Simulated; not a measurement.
# MgZn2Te3: one candidate of a structure search, part 4 of 4

Where does this trial cell of MgZn2Te3 go when cell and atoms are let free?

DFT PBE, scalar-relativistic, plane waves, PAW.

## Step 5: Changing settings: ecutwfc 400 eV

Input file input.yaml:

```yaml
crystal:
  lattice:
    - [4.4395244009, 0.0, 0.0]
    - [-2.2197622005, 3.8447409119, 0.0]
    - [0.0, 0.0, 10.9405491942]
  atoms:
    - { symbol: Mg, position: [0.0, 0.0, 0.0012866961] }
    - { symbol: Zn, position: [0.3333333333, 0.6666666667, 0.6612672915] }
    - { symbol: Zn, position: [0.6666666667, 0.3333333333, 0.3387990052] }
    - { symbol: Te, position: [0.3333333333, 0.6666666667, 0.90613387] }
    - { symbol: Te, position: [0.6666666667, 0.3333333333, 0.5832173457] }
    - { symbol: Te, position: [0.0, 0.0, 0.2592957914] }
basis:
  ecutwfc: "400 eV"
kpoints:
  mp_grid: { grid: [6, 6, 4] }
hamiltonian:
  xc: pbe
scf:
  occupations: { method: gaussian, width: 0.02 }
output:
  forces: true
  eigenvalues: true
  stress: true
```

Run with:

```
$ dft run input.yaml --threads 1 --pin off --max-ram 2560MiB --backend cpu --events-out ev --progress --plain --runs-dir out
```

Output:

```text
Warning: basis.ecutwfc = 400 eV is below the records' recommended 420 eV, and the density's cutoff is lower with it unless basis.ecutrho_ratio is high enough to keep the records' density cutoff: compare with a run at a higher cutoff
Warning: RAYON_NUM_THREADS=1 ignored (pool sized by the plan → 1); use --threads N
Engine: dft, x86_64-unknown-linux-gnu
Pseudopotentials: kind: paw
Pseudopotential: Mg, paw, valence charge 10, recommended cutoff 420 eV (normal), Mg.paw
Pseudopotential: Zn, paw, valence charge 12, recommended cutoff 420 eV (normal), Zn.paw
Pseudopotential: Te, paw, valence charge 16, recommended cutoff 420 eV (normal), Te.paw
Functional definition: PBE
  parameter kappa = 0.804
  parameter beta = 0.06672455060314922
  exchange = pbe_x(kappa = kappa, mu = beta*pi^2/3)
  correlation = pbe_c(beta = beta)
Crystal: 6 atoms, lattice volume = 186.742 Å³
Basis set: ecut = 400 eV, 3401 PW (Γ), exchange–correlation on 60×60×144 points (8 copies of the dense FFT grid, shifted against one another)
Bands: 50, of which v1, the nominal top of the filled ones, is band 41 counted from 1 (40 counted from 0)
Symmetry: 6 space group operations
Space group: P3m1 (ITA 156), of the structure as read, at distance tolerance 5.7e-5 Å
k-points: 24 of 144 (time reversal used)
Non-local potential: Mg, projectors of the file, l = 0: 3, l = 1: 2, l = 2: 1
Non-local potential: Zn, projectors of the file, l = 0: 2, l = 1: 2, l = 2: 3, l = 3: 1
Non-local potential: Te, projectors of the file, l = 0: 2, l = 1: 2, l = 2: 2, l = 3: 2
PAW form: soft (Blöchl's): semilocal exchange-correlation on the pseudo side does not see the compensation charge
PAW one-centre angular grid: Mg, 110 points (default); XC on 64 Gauss nodes
PAW one-centre angular grid: Zn, 590 points (default); XC on 64 Gauss nodes
PAW one-centre angular grid: Te, 590 points (default); XC on 64 Gauss nodes
Initial density: superposition of atomic densities (neutral atoms: chi_scale 0, normalization atom), corrected by the library's trained network
Initial wavefunctions: pseudopotential atomic-orbital guess
Functional: x = pbe(κ = 0.804, μ = 0.2195149727645171), c = pbe(β = 0.06672455060314922)
SCF iter   1: F=—  HF=-29505.281586 eV  |F-HF|=—  |Δ(HF+E_count)|=         —  Δρ=1.10e-3  dr2=1.05e-2  ethr=1.77e-3  ⟨swp⟩=9.1  Hψ=5427  notcnv=0  defer=1
preconditioner: auto → Resta (q_TF=auto, 2.379 Å⁻¹)  ε∞=4.4  [insulator: Δε(μ)=1.212 eV  Ē_g=9.759 eV  σ=0.020 eV  W_gap=1.00  n_scr=50 (ndim 8)  ℏωp=18.0 eV  f_vac=0.121  D(μ)=0.00/eV (n_scr^D=0)  ε∞_Penn≈4.4]
SCF iter   2: F=—  HF=-29505.278209 eV  |F-HF|=—  |Δ(HF+E_count)|=   3.38e-3  Δρ=6.69e-4  dr2=2.83e-3  ethr=1.28e-5  ⟨swp⟩=2.8  Hψ=2496  notcnv=0  defer=88
SCF iter   3: F=—  HF=-29505.277725 eV  |F-HF|=—  |Δ(HF+E_count)|=   4.84e-4  Δρ=2.50e-4  dr2=2.11e-4  ethr=3.46e-6  ⟨swp⟩=2.0  Hψ=1768  notcnv=0  defer=64
automatic band count: iteration 3 solves 49 bands in place of 50: the levels show a gap, and the empty bands left out lie too high to hold charge; the band table lists the bands solved (type scf.n_extra_bands for more)
SCF iter   4: F=—  HF=-29505.277692 eV  |F-HF|=—  |Δ(HF+E_count)|=   3.32e-5  Δρ=1.34e-4  dr2=5.92e-5  ethr=2.57e-7  ⟨swp⟩=2.0  Hψ=2061  notcnv=0  defer=64
SCF iter   5: F=—  HF=-29505.277736 eV  |F-HF|=—  |Δ(HF+E_count)|=   4.42e-5  Δρ=1.48e-4  dr2=2.76e-5  ethr=7.22e-8  ⟨swp⟩=2.0  Hψ=1877  notcnv=0  defer=64
SCF iter   6: F=—  HF=-29505.277725 eV  |F-HF|=—  |Δ(HF+E_count)|=   1.08e-5  Δρ=3.21e-5  dr2=2.44e-6  ethr=3.36e-8  ⟨swp⟩=2.0  Hψ=1567  notcnv=0  defer=64
SCF iter   7: F=—  HF=-29505.277727 eV  |F-HF|=—  |Δ(HF+E_count)|=   2.36e-6  Δρ=8.51e-6  dr2=1.93e-7  ethr=2.98e-9  ⟨swp⟩=2.0  Hψ=2000  notcnv=0  defer=64
SCF iter   8: F=-29505.277728 eV  HF=-29505.277728 eV  |F-HF|=3.29e-8  |Δ(HF+E_count)|=   3.46e-7  Δρ=3.12e-6  dr2=2.60e-8  ethr=1.22e-10  ⟨swp⟩=10.9  Hψ=5494  notcnv=0
SCF 1 converged in 8 iterations: F = -29505.277728 eV  dr2 = 2.60e-8
SCF converged after 8 iterations
Free energy (F): -29505.277728 eV
Harris-Foulkes:  -29505.277728 eV  (|F-HF|=3.29e-8)
Internal energy: -29505.277728 eV  (E = F + TS)
E sigma→0 (E₀):  -29505.277728 eV
Fermi energy:    6.253643 eV
--- Per-component energies (eV) ---
  E_band       = -1241.994137
  E_kinetic    = 877.704690
  E_local      = -10204.204987  (includes V_loc(G=0)·N_el)
  E_nonlocal   = 393.711958
  E_hartree    = 5053.988518
  E_xc         = -674.482041
  E_vxc        = -451.398845  (∫ρ·V_xc dr)
  E_paw        = -17937.505573  (= ΣΔE_a)
  E_vpaw       = -1965.789003  (= ΣTr[D̂ρ^β])
  E_aug_tail   = -0.001454  (compensation charges beyond the density's cutoff)
  E_ewald      = -7014.488840
  E_smearing   = -0.000000  (= −TS)
  E_closure    = 0.000000  (closes the sum)
  Σ components = -29505.277728   (vs F -29505.277728, Δ=0.00e0)
--- Forces (eV/Å), atoms counted from 1 ---
  atom   1  Mg    -0.00000000    -0.00000000    -0.00077791
  atom   2  Zn     0.00000000    -0.00000000    -0.00021545
  atom   3  Zn     0.00000000     0.00000000    -0.00110293
  atom   4  Te     0.00000000    -0.00000000     0.00167161
  atom   5  Te    -0.00000000     0.00000000    -0.00007274
  atom   6  Te     0.00000000     0.00000000     0.00050410
  max |Σ_I F_I| component: 6.70e-6 eV/Å
--- Stress (GPa, compression-positive) ---
       -0.001556       0.000000      -0.000000
        0.000000      -0.001556       0.000000
       -0.000000       0.000000       0.002275
  P = ⅓ Tr σ = -0.0003 GPa (-0.003 kbar)
--- Band table (eV; the first three rows and the last of 24) ---
  k-point 0: bands = ["-69.7413", "-36.4975", "-36.4975", "-36.4925", "-30.3015", "-30.3015", "-30.2970", "-30.2919", "-30.2919", "-30.2194", "-30.2194", "-30.1888", "-30.1888", "-30.1851", "-29.9132", "-29.8966", "-29.8966", "-29.8604", "-29.8604", "-5.4767", "-4.9910", "-4.7608", "-0.8962", "-0.8962", "-0.8635", "-0.8635", "-0.8611", "-0.7304", "-0.7202", "-0.7202", "-0.7035", "-0.7035", "1.8290", "2.4135", "5.0156", "5.0156", "5.1738", "5.1738", "5.5955", "5.6442", "5.6442", "6.8629", "7.4953", "8.7325", "10.3422", "10.3422", "10.3703", "10.8510", "10.8510"]
  k-point 1: bands = ["-69.7413", "-36.4975", "-36.4975", "-36.4925", "-30.3015", "-30.3015", "-30.2970", "-30.2919", "-30.2919", "-30.2194", "-30.2194", "-30.1888", "-30.1888", "-30.1851", "-29.9132", "-29.8966", "-29.8966", "-29.8604", "-29.8604", "-5.4528", "-5.0726", "-4.6996", "-0.8962", "-0.8962", "-0.8704", "-0.8635", "-0.8635", "-0.7202", "-0.7202", "-0.7054", "-0.7035", "-0.7035", "1.4909", "2.9834", "4.9743", "4.9743", "5.0042", "5.2532", "5.2532", "5.6015", "5.6015", "7.2495", "7.5059", "8.8378", "10.3066", "10.4217", "10.4217", "10.8009", "10.8009"]
  k-point 2: bands = ["-69.7413", "-36.4975", "-36.4975", "-36.4925", "-30.3015", "-30.3015", "-30.2970", "-30.2919", "-30.2919", "-30.2194", "-30.2194", "-30.1888", "-30.1888", "-30.1851", "-29.9132", "-29.8966", "-29.8966", "-29.8604", "-29.8604", "-5.4218", "-5.1435", "-4.6563", "-0.8962", "-0.8962", "-0.8775", "-0.8634", "-0.8634", "-0.7202", "-0.7202", "-0.7035", "-0.7035", "-0.6813", "1.2979", "3.6760", "4.2653", "4.9476", "4.9476", "5.3370", "5.3370", "5.5399", "5.5399", "7.4216", "7.6062", "8.9710", "10.3197", "10.5391", "10.5391", "10.7205", "10.7205"]
  k-point 23: bands = ["-69.7413", "-36.4977", "-36.4976", "-36.4925", "-30.3011", "-30.3009", "-30.2964", "-30.2920", "-30.2919", "-30.2189", "-30.2188", "-30.1890", "-30.1890", "-30.1845", "-29.9126", "-29.8970", "-29.8967", "-29.8600", "-29.8600", "-4.6759", "-4.5394", "-4.3153", "-0.8369", "-0.8241", "-0.8151", "-0.7641", "-0.7387", "-0.7345", "-0.7161", "-0.7146", "-0.5485", "-0.5210", "1.2418", "1.2860", "2.3531", "3.1899", "3.3436", "3.3529", "4.0951", "4.1350", "4.1485", "9.3296", "9.4823", "10.0514", "10.2324", "10.3156", "10.6067", "11.5724", "11.6258"]
```

Wall time 37 s (1 thread of Intel Xeon at 2.50GHz (Skylake/Cascade Lake), shared host); peak memory 0.48 GiB.

| run | ending | energy change | pressure (GPa) | gap (eV) | force (eV/Å) | cycles | time |
| --- | --- | --- | --- | --- | --- | --- | --- |
| step 4 | converged | 0 | 0.0 | 1.22 | 0.00 | - | 2.7 min |
| variant | converged | +0.5 meV/atom | 0.0 | 1.22 | 0.00 | 8 | 37 s |

Changing the cutoff leaves the energy as it was (+0.5 meV/atom).

## Step 6: Summary of results

This closing draws on all 4 parts. Changes of volume or cell count from the first structure of part 1.

```
                              quantity                                                                        value
symmetry at the end (tolerance 0.02 Å)                                                   space group P3m1 (No. 156)
                     conventional cell  a = 4.440 Å, b = 4.440 Å, c = 10.941 Å, α = 90.00°, β = 90.00°, γ = 120.00°
                                volume                                                                31.12 Å³/atom
              energy over the elements                                                                -0.59 eV/atom
                       gap on the mesh                                                                      1.22 eV
```

In words: The space group P3m1 (No. 156) is kept, and the volume per atom grows by 24.5 % from the first guess. A negative formation energy is needed for stability but isn't enough; other structures and compounds were not set against it here. No finished test with a distortion of lower symmetry is shown, so the end may be a saddle point. Spin-orbit coupling is left out, which matters for the bands of Te.
